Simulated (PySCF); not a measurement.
# GaHBrCl (SMILES [Cl][GaH][Br]): HF/cc-pVDZ

What is the vertical ionisation energy of GaHBrCl at HF/cc-pVDZ? Input form: a Python script.

The calculation is run with PySCF 2.14.0.

## (1) Starting point

GaHBrCl has 4 atoms, charge 0, and is taken as a singlet. As SMILES, `[Cl][GaH][Br]`. Geometry: relaxed at PBE0-D4/def2-TZVP.

Bond lengths: Cl1–Ga2 2.130 Å, Ga2–Br3 2.272 Å, Ga2–H4 1.547 Å. Angles: Cl1–Ga2–Br3 115.6°, Cl1–Ga2–H4 121.7°, Br3–Ga2–H4 122.7°.

## (2) A single-point energy at HF/cc-pVDZ

job.py

```python
# [Cl][GaH][Br]
from pyscf import gto

molecule = gto.M(
    atom='''
Cl    -3.723705    -0.181603    -0.998531
Ga     0.167808     0.314261    -0.099022
Br     2.096084    -3.068159     1.710769
H      1.564882     2.821361    -0.651578
''',
    max_memory=1860,
    unit='bohr',
    basis='cc-pvdz',
    charge=0,
    verbose=4,
)

mf = molecule.RHF()
mf.conv_tol = 1e-10
mf.kernel()
if not mf.converged:
    mf = mf.newton().run(mf.mo_coeff, mf.mo_occ)

energy = mf.e_tot
print('Final energy', energy)
```

Launch:

```
$ OMP_NUM_THREADS=1 python job.py
```

Output:

```text
PySCF version 2.14.0

[INPUT] num. atoms = 4
[INPUT] num. electrons = 84
[INPUT] charge = 0
[INPUT] spin (= nelec alpha-beta = 2S) = 0
[INPUT] symmetry False subgroup None
[INPUT] Mole.unit = bohr
[INPUT] Symbol           X                Y                Z      unit          X                Y                Z       unit  Magmom
[INPUT]  1 Cl    -1.970499826189  -0.096100169035  -0.528399849597 AA   -3.723705000000  -0.181603000000  -0.998531000000 Bohr   0.0
[INPUT]  2 Ga     0.088800169410   0.166299759481  -0.052400185780 AA    0.167808000000   0.314261000000  -0.099022000000 Bohr   0.0
[INPUT]  3 Br     1.109199884974  -1.623599822279   0.905299967948 AA    2.096084000000  -3.068159000000   1.710769000000 Bohr   0.0
[INPUT]  4 H      0.828099892179   1.492999944978  -0.344800228737 AA    1.564882000000   2.821361000000  -0.651578000000 Bohr   0.0

nuclear repulsion = 487.071676971217
number of shells = 20
number of NR pGTOs = 202
number of NR cGTOs = 77
basis = cc-pvdz
ecp = {}

******** <class 'pyscf.scf.hf.RHF'> ********
method = RHF
initial guess = minao
damping factor = 0
level_shift factor = 0
DIIS = <class 'pyscf.scf.diis.CDIIS'>
diis_start_cycle = 1
diis_space = 8
diis_damp = 0
SCF conv_tol = 1e-10
SCF conv_tol_grad = None
SCF max_cycles = 50
direct_scf = True
direct_scf_tol = 1e-13
Set gradient conv threshold to 1e-05
Initial guess from minao.
init E= -4954.35280691377
  HOMO = -0.370704302511732  LUMO = 0.0203454870428623  gap/eV = 10.64101
cycle= 1 E= -4955.75481872825  delta_E= -1.4  |g|= 0.35  |ddm|= 1.41
  HOMO = -0.408697814237298  LUMO = 0.00392670621993729  gap/eV = 11.22809
cycle= 2 E= -4955.7977022562  delta_E= -0.0429  |g|= 0.159  |ddm|= 0.578
  HOMO = -0.423441155976337  LUMO = 0.0378186919000547  gap/eV = 12.55152
cycle= 3 E= -4955.80565208244  delta_E= -0.00795  |g|= 0.023  |ddm|= 0.158
  HOMO = -0.423872916588142  LUMO = 0.040516413955384  gap/eV = 12.63668
cycle= 4 E= -4955.80603074374  delta_E= -0.000379  |g|= 0.00377  |ddm|= 0.0504
  HOMO = -0.423611210448396  LUMO = 0.0400633909210768  gap/eV = 12.61723
cycle= 5 E= -4955.80604167221  delta_E= -1.09e-05  |g|= 0.00088  |ddm|= 0.00804
  HOMO = -0.42370792980368  LUMO = 0.0399870576635379  gap/eV = 12.61778
cycle= 6 E= -4955.80604230731  delta_E= -6.35e-07  |g|= 0.000307  |ddm|= 0.00182
  HOMO = -0.423737280519174  LUMO = 0.0400211356366347  gap/eV = 12.61951
cycle= 7 E= -4955.80604239255  delta_E= -8.52e-08  |g|= 7.16e-05  |ddm|= 0.000728
  HOMO = -0.423730121550555  LUMO = 0.0400264069733671  gap/eV = 12.61946
cycle= 8 E= -4955.80604239756  delta_E= -5.01e-09  |g|= 1.43e-05  |ddm|= 0.000193
  HOMO = -0.423733121840613  LUMO = 0.0400270262255806  gap/eV = 12.61956
cycle= 9 E= -4955.80604239767  delta_E= -1.11e-10  |g|= 4.33e-06  |ddm|= 2.53e-05
  HOMO = -0.423732432434151  LUMO = 0.0400268551750358  gap/eV = 12.61953
cycle= 10 E= -4955.80604239768  delta_E= -1.09e-11  |g|= 1.01e-06  |ddm|= 8.94e-06
  HOMO = -0.423732469640554  LUMO = 0.0400267829497469  gap/eV = 12.61953
Extra cycle  E= -4955.8060423977  delta_E= -1.55e-11  |g|= 4.36e-07  |ddm|= 1.71e-06
converged SCF energy = -4955.8060423977
Final energy -4955.806042397697
```

Wall time 2.3 s (1 thread of Arm Neoverse V1, shared host); peak memory 0.15 GiB.

## (3) The doublet cation

input.xyz

```xyz
4

Cl    -1.970500    -0.096100    -0.528400
Ga     0.088800     0.166300    -0.052400
Br     1.109200    -1.623600     0.905300
H      0.828100     1.493000    -0.344800
```

job.py

```python
from pyscf import gto, scf

mol = gto.M(
    atom='input.xyz',
    verbose=3,
    charge=1,
    basis='cc-pvdz',
    max_memory=1860,
    spin=1,
)

mf = scf.UHF(mol)
mf.conv_tol = 1e-10
mf.kernel()
if not mf.converged:
    mf = mf.newton().run(mf.mo_coeff, mf.mo_occ)

etot = mf.e_tot
print('Final energy', etot)
```

Launch:

```
$ OMP_NUM_THREADS=1 python job.py
```

Output:

```text
converged SCF energy = -4955.42951974349  <S^2> = 0.75726391  2S+1 = 2.0072508
Final energy -4955.42951974349
```

Wall time 3 s (1 thread of Arm Neoverse V1, shared host); peak memory 0.14 GiB.

## (4) Results

Level: HF/cc-pVDZ.

| quantity | value |
| --- | --- |
| singlet GaHBrCl: total energy | -4955.80604 Eh |
| singlet GaHBrCl: dipole moment | 1.88 D |
| singlet GaHBrCl: HOMO energy | -11.53 eV |
| singlet GaHBrCl: LUMO energy | 1.09 eV |
| singlet GaHBrCl: HOMO–LUMO gap | 12.62 eV |
| doublet cation: total energy | -4955.42952 Eh |
| doublet cation: HOMO energy (highest over α and β) | -17.14 eV |
| doublet cation: LUMO energy (lowest over α and β) | -9.03 eV |
| doublet cation: ⟨S²⟩ | 0.757 |
| vertical ionisation energy (to the doublet cation) | 10.246 eV |

Removing an electron at fixed nuclei costs 10.25 eV (989 kJ/mol). The negative HOMO energy of the first species, 11.53 eV, lies 1.28 eV above that difference. Mulliken charges (singlet GaHBrCl) run from -0.33 on Cl1 to +0.74 on Ga2. Mulliken charges (doublet cation) run from -0.18 on Cl1 to +0.74 on Ga2; they depend strongly on the basis.
